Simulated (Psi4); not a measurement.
# SnS (SMILES [S][Sn]): B2PLYP/def2-TZVP (core potential, density fitting for correlation), part 2 of 2

Psi4 1.11. The steps go on from the part before.

### Step 3. The triplet

The input, ssn.py:

```python
import psi4

psi4.set_memory('1600 MB')
psi4.set_num_threads(1)
psi4.set_output_file('output.dat', False)

geom = psi4.geometry("""
0 3
S      0.000000     0.000000     0.000000
Sn     0.000000     0.000000     2.209026
units angstrom
symmetry c1
no_reorient
no_com
""")

options = {'basis': 'def2-TZVP', 'reference': 'uks', 'puream': True, 'e_convergence': 1e-09, 'd_convergence': 1e-08, 'scf_type': 'pk', 'dft_radial_points': 99, 'dft_spherical_points': 590, 'num_frozen_docc': 9, 'maxiter': 100}
psi4.set_options(options)

result, w = psi4.energy("b2plyp", return_wfn=True)
print(f'total energy {result:.8f} hartree = {result * 27.211386:.5f} eV')
```

Launch:

```bash
python ssn.py
```

output.dat:

```text
Psi4 1.11 release

   => Loading Basis Set <=

    Name: DEF2-TZVP
    Role: ORBITAL
    Keyword: BASIS

    !!!  WARNING: ECP capability is in beta. Please check occupations closely.  !!!

         ---------------------------------------------------------
                                   SCF
                              UKS Reference
                        1 Threads,   1525 MiB Core
         ---------------------------------------------------------

  ==> Geometry <==

    Molecular point group: c1
    Full point group: C_inf_v

    Geometry (in Angstrom), charge = 0, multiplicity = 3:

       Center              X                  Y                   Z               Mass
    ------------   -----------------  -----------------  -----------------  -----------------
         S            0.000000000000     0.000000000000     0.000000000000    31.972071174400
         SN           0.000000000000     0.000000000000     2.209026000000   119.902201630000

  Running in c1 symmetry.

  Rotational constants: A = ************  B =      0.02881  C =      0.02881 [cm^-1]
  Rotational constants: A = ************  B =    863.75065  C =    863.75065 [MHz]
  Nuclear repulsion =   84.322401889267027

  Charge       = 0
  Multiplicity = 3
  Electrons    = 38
  Nalpha       = 20
  Nbeta        = 18

  ==> Algorithm <==

  SCF Algorithm Type is PK.
  DIIS enabled.
  MOM disabled.
  Fractional occupation disabled.
  Guess Type is SAD.
  Energy threshold   = 1.00e-09
  Density threshold  = 1.00e-08
  Integral threshold = 1.00e-12

  ==> Primary Basis <==

  Basis Set: DEF2-TZVP
    Blend: DEF2-TZVP
    Number of shells: 29
    Number of basis functions: 87
    Number of Cartesian functions: 101
    Spherical Harmonics?: true
    Max angular momentum: 3

  Core potential: DEF2-TZVP
    Number of shells: 4
    Number of ECP primitives: 18
    Number of ECP core electrons: 28
    Max angular momentum: 3

  ==> DFT Potential <==

   => LibXC <=

    Version 7.1.2

   => Composite Functional: B2PLYP <=

    B2PLYP Double Hybrid Exchange-Correlation Functional

    Deriv               =              1
    GGA                 =           TRUE
    Meta                =          FALSE

    Exchange Hybrid     =           TRUE
    MP2 Hybrid          =           TRUE

   => Exchange Functionals <=

    0.4700     XC_GGA_X_B88

   => Exact (HF) Exchange <=

    0.5300               HF

   => Correlation Functionals <=

    0.7300     XC_GGA_C_LYP

   => MP2 Correlation <=

    0.2700       MP2

   => LibXC Density Thresholds  <==

    XC_GGA_C_LYP:  1.00E-14
    XC_GGA_X_B88:  1.00E-15

   => Molecular Quadrature <=

    Radial Scheme          =       TREUTLER
    Pruning Scheme         =           NONE
    Nuclear Scheme         =       TREUTLER

    Blocking Scheme        =         OCTREE
    BS radius alpha        =              1
    Pruning alpha          =              1
    Radial Points          =             99
    Spherical Points       =            590
    Total Points           =         109442
    Total Blocks           =            954
    Max Points             =            256
    Max Functions          =             86
    Weights Tolerance      =       1.00E-15

  ==> Integral Setup <==

  Using in-core PK algorithm.
   Calculation information:
      Number of atoms:                   2
      Number of AO shells:              29
      Number of primitives:             56
      Number of atomic orbitals:       101
      Number of basis functions:        87

      Integral cutoff                 1.00e-12
      Number of threads:                 1

  Performing in-core PK
  Using 14657412 doubles for integral storage.
  We computed 88347 shell quartets total.
  Whereas there are 94830 unique shell quartets.

  ==> DiskJK: Disk-Based J/K Matrices <==

    J tasked:                  Yes
    K tasked:                  Yes
    wK tasked:                  No
    Memory [MiB]:              919
    Schwarz Cutoff:          1E-12

  Cached 100.0% of DFT collocation blocks in 0.220 [GiB].

  Minimum eigenvalue in the overlap matrix is 3.9088413760E-03.
  Reciprocal condition number of the overlap matrix is 9.7188602506E-04.
    Using symmetric orthogonalization.

  ==> Pre-Iterations <==

  SCF Guess: Superposition of Atomic Densities via on-the-fly atomic UHF (no occupation information).

 WARNING: Atomic UHF is not converging! Try casting from a smaller basis or call Rob at CCMST.
   -------------------------
    Irrep   Nso     Nmo
   -------------------------
     A         87      87
   -------------------------
    Total      87      87
   -------------------------

  ==> Iterations <==

                        Total Energy        Delta E     RMS |[F,P]|

   @UKS iter SAD:  -610.69328400260031   -6.10693e+02   0.00000e+00
   @UKS iter   1:  -611.80269680505944   -1.10941e+00   7.07149e-03 ADIIS/DIIS
   @UKS iter   2:  -611.85775573540172   -5.50589e-02   6.16801e-03 ADIIS/DIIS
   @UKS iter   3:  -611.95982531631921   -1.02070e-01   9.16280e-04 ADIIS/DIIS
   @UKS iter   4:  -611.96303270601140   -3.20739e-03   4.55177e-04 ADIIS/DIIS
   @UKS iter   5:  -611.96412215481939   -1.08945e-03   1.24683e-04 ADIIS/DIIS
   @UKS iter   6:  -611.96428170265654   -1.59548e-04   4.79635e-05 DIIS
   @UKS iter   7:  -611.96433564106655   -5.39384e-05   2.07073e-05 DIIS
   @UKS iter   8:  -611.96434740309905   -1.17620e-05   1.11808e-05 DIIS
   @UKS iter   9:  -611.96435105229841   -3.64920e-06   3.67974e-06 DIIS
   @UKS iter  10:  -611.96435155457448   -5.02276e-07   2.05246e-06 DIIS
   @UKS iter  11:  -611.96435185236180   -2.97787e-07   1.94854e-06 DIIS
   @UKS iter  12:  -611.96435201444785   -1.62086e-07   1.99791e-06 DIIS
   @UKS iter  13:  -611.96435145563009    5.58818e-07   1.71793e-06 DIIS
   @UKS iter  14:  -611.96435062818261    8.27447e-07   1.01259e-06 DIIS
   @UKS iter  15:  -611.96435042352277    2.04660e-07   3.83951e-07 DIIS
   @UKS iter  16:  -611.96435041665404    6.86873e-09   1.52164e-07 DIIS
   @UKS iter  17:  -611.96435041662119    3.28555e-11   5.31114e-08 DIIS
   @UKS iter  18:  -611.96435041666314   -4.19504e-11   2.56998e-08 DIIS
   @UKS iter  19:  -611.96435041667235   -9.20863e-12   1.25743e-08 DIIS
   @UKS iter  20:  -611.96435041667860   -6.25278e-12   9.19217e-09 DIIS
  Energy and wave function converged.

  ==> Post-Iterations <==

   Electrons on quadrature grid:
      Nalpha   =   19.9999998260 ; deviation = -1.740e-07
      Nbeta    =   17.9999998280 ; deviation = -1.720e-07
      Ntotal   =   37.9999996540 ; deviation = -3.460e-07

   @Spin Contamination Metric:   1.602747630E-02
   @S^2 Expected:                2.000000000E+00
   @S^2 Observed:                2.016027476E+00
   @S   Expected:                1.000000000E+00
   @S   Observed:                1.000000000E+00

    Orbital Energies [Eh]
    ---------------------

    Alpha Occupied:

       1A    -90.152644     2A     -8.357886     3A     -6.212130
       4A     -6.199110     5A     -6.198765     6A     -5.449207
       7A     -3.727502     8A     -3.726485     9A     -3.720913
      10A     -1.186579    11A     -1.179134    12A     -1.172664
      13A     -1.171667    14A     -1.171302    15A     -0.802744
      16A     -0.525416    17A     -0.358960    18A     -0.336901
      19A     -0.322254    20A     -0.197997

    Alpha Virtual:

      21A     -0.068951    22A      0.031370    23A      0.120299
      24A      0.122371    25A      0.151268    26A      0.184663
      27A      0.195877    28A      0.197255    29A      0.225590
      30A      0.230483    31A      0.237222    32A      0.362995
      33A      0.364243    34A      0.412545    35A      0.449131
      36A      0.449433    37A      0.516048    38A      0.525832
      39A      0.527328    40A      0.748137    41A      0.750217
      42A      0.783378    43A      0.783449    44A      0.809567
      45A      0.809942    46A      0.810768    47A      0.912422
      48A      0.998282    49A      1.003405    50A      1.019404
      51A      1.162601    52A      1.165591    53A      1.170200
      54A      1.170782    55A      1.361493    56A      1.613515
      57A      1.613569    58A      1.656936    59A      1.660288
      60A      1.710831    61A      1.792117    62A      1.792120
      63A      1.812878    64A      1.812973    65A      1.926543
      66A      1.944288    67A      1.945457    68A      2.129802
      69A      2.134240    70A      2.337077    71A      2.356914
      72A      2.356945    73A      2.395117    74A      2.395779
      75A      2.474268    76A      2.484890    77A      2.751177
      78A      3.454895    79A      9.124634    80A      9.126351
      81A      9.387402    82A     18.622959    83A     36.312577
      84A     36.942730    85A     36.945477    86A     37.239186
      87A    112.943998

    Beta Occupied:

       1A    -90.146689     2A     -8.352560     3A     -6.195744
       4A     -6.193596     5A     -6.191902     6A     -5.444332
       7A     -3.726583     8A     -3.721431     9A     -3.713149
      10A     -1.179799    11A     -1.176097    12A     -1.167542
      13A     -1.164497    14A     -1.164117    15A     -0.751836
      16A     -0.440563    17A     -0.312751    18A     -0.301806

    Beta Virtual:

      19A     -0.151510    20A     -0.051113    21A     -0.025701
      22A      0.052569    23A      0.125100    24A      0.137998
      25A      0.180088    26A      0.202243    27A      0.220203
      28A      0.220919    29A      0.247434    30A      0.254883
      31A      0.271760    32A      0.368877    33A      0.376046
      34A      0.438780    35A      0.461222    36A      0.462270
      37A      0.552979    38A      0.553340    39A      0.566334
      40A      0.754341    41A      0.776662    42A      0.809670
      43A      0.809809    44A      0.828972    45A      0.832297
      46A      0.833405    47A      0.930236    48A      1.015733
      49A      1.034361    50A      1.045894    51A      1.178004
      52A      1.191685    53A      1.191889    54A      1.196008
      55A      1.386497    56A      1.618472    57A      1.618478
      58A      1.674789    59A      1.681709    60A      1.737519
      61A      1.797912    62A      1.797915    63A      1.834218
      64A      1.834227    65A      1.952862    66A      1.956982
      67A      1.962173    68A      2.148281    69A      2.158900
      70A      2.351743    71A      2.363363    72A      2.363409
      73A      2.401814    74A      2.402905    75A      2.480159
      76A      2.495987    77A      2.767795    78A      3.469423
      79A      9.127931    80A      9.134443    81A      9.408431
      82A     18.631144    83A     36.314391    84A     36.942872
      85A     36.948614    86A     37.241310    87A    112.928850

    Final Occupation by Irrep:
              A
    DOCC [    18 ]
    SOCC [     2 ]
    NA   [    20 ]
    NB   [    18 ]

  @UKS Final Energy:  -611.96435041667860

   => Energetics <=

    Nuclear Repulsion Energy =             84.3224018892670273
    One-Electron Energy =               -1094.2013940804611138
    Two-Electron Energy =                 418.8491898399074671
    DFT Exchange-Correlation Energy =     -20.9345480653919189
    Empirical Dispersion Energy =           0.0000000000000000
    VV10 Nonlocal Energy =                  0.0000000000000000
    Total Energy =                       -611.9643504166785988

  UHF NO Occupations:
  HONO-2 :   18  A 1.9947245
  HONO-1 :   19  A 1.0000000
  HONO-0 :   20  A 1.0000000
  LUNO+0 :   21  A 0.0052755
  LUNO+1 :   22  A 0.0014665
  LUNO+2 :   23  A 0.0008815
  LUNO+3 :   24  A 0.0002247

Computation Completed

Properties will be evaluated at   0.000000,   0.000000,   0.000000 [a0]

Properties computed using the SCF density matrix

 Multipole Moments:

 ------------------------------------------------------------------------------------
     Multipole            Electronic (a.u.)      Nuclear  (a.u.)        Total (a.u.)
 ------------------------------------------------------------------------------------

 L = 1.  Multiply by 2.5417464519 to convert [e a0] to [Debye]
 Dipole X            :         -0.0000039            0.0000000           -0.0000039
 Dipole Y            :          0.0001673            0.0000000            0.0001673
 Dipole Z            :        -90.7703675           91.8379912            1.0676236
 Magnitude           :                                                    1.0676236

 ------------------------------------------------------------------------------------

	total time  =         11 seconds =       0.18 minutes

   => Loading Basis Set <=

    Name: (DEF2-TZVP AUX)
    Role: RIFIT
    Keyword: DF_BASIS_MP2

	 --------------------------------------------------------
	                          DF-MP2
	      2nd-Order Density-Fitted Moller-Plesset Theory
	              UMP2 Wavefunction,   1 Threads

	 --------------------------------------------------------

	 --------------------------------------------------------
	                 NBF =    87, NAUX =   297
	 --------------------------------------------------------
	   CLASS    FOCC     OCC    AOCC    AVIR     VIR    FVIR
	   ALPHA       9      20      11      67      67       0
	    BETA       9      18       9      69      69       0
	 --------------------------------------------------------

	-----------------------------------------------------------
	 ==================> DF-MP2 Energies <====================
	-----------------------------------------------------------
	 Reference Energy          =    -611.9643504166785988 [Eh]
	 Singles Energy            =      -0.0000000000000000 [Eh]
	 Same-Spin Energy          =      -0.1728152019661532 [Eh]
	 Opposite-Spin Energy      =      -0.3644359485177938 [Eh]
	 Correlation Energy        =      -0.5372511504839470 [Eh]
	 Total Energy              =    -612.5016015671625382 [Eh]
	-----------------------------------------------------------
	 ================> DF-SCS-MP2 Energies <==================
	-----------------------------------------------------------
	 SCS Same-Spin Scale       =       0.3333333333333333 [-]
	 SCS Opposite-Spin Scale   =       1.2000000000000000 [-]
	 SCS Same-Spin Energy      =      -0.0576050673220511 [Eh]
	 SCS Opposite-Spin Energy  =      -0.4373231382213525 [Eh]
	 SCS Correlation Energy    =      -0.4949282055434036 [Eh]
	 SCS Total Energy          =    -612.4592786222219729 [Eh]
	-----------------------------------------------------------

    B2PLYP Energy Summary
    ---------------------
    DFT Reference Energy                  =  -611.9643504166785988
    Scaled MP2 Correlation                =    -0.1450578106306657
    @Final double-hybrid DFT total energy =  -612.1094082273092454

	total time  =          0 seconds =       0.00 minutes
```

On the terminal:

```text
total energy -612.10940823 hartree = -16656.34538 eV
```

Wall time 13 s (1 thread of Intel Xeon 6975P-C (Granite Rapids), shared host); peak memory 0.56 GiB.

### Step 4. Results

This closing draws on all 2 parts.

At B2PLYP/def2-TZVP (core potential, density fitting for correlation), 9 core orbitals frozen:

| quantity | value |
| --- | --- |
| singlet: total energy | -612.22049 Eh |
| singlet: HOMO energy (SCF part's orbitals) | -8.07 eV |
| singlet: LUMO energy (SCF part's orbitals) | -1.53 eV |
| singlet: HOMO–LUMO gap (SCF part's orbitals) | 6.54 eV |
| triplet: total energy | -612.10941 Eh |
| triplet: HOMO energy (SCF part's orbitals) (highest over α and β) | -5.39 eV |
| triplet: LUMO energy (SCF part's orbitals) (lowest over α and β) | -4.12 eV |
| triplet: ⟨S²⟩ | 2.016 |
| vertical energy of the triplet above the singlet | 3.023 eV |

What this shows: At this shape the triplet lies 3.02 eV (292 kJ/mol) above the singlet.
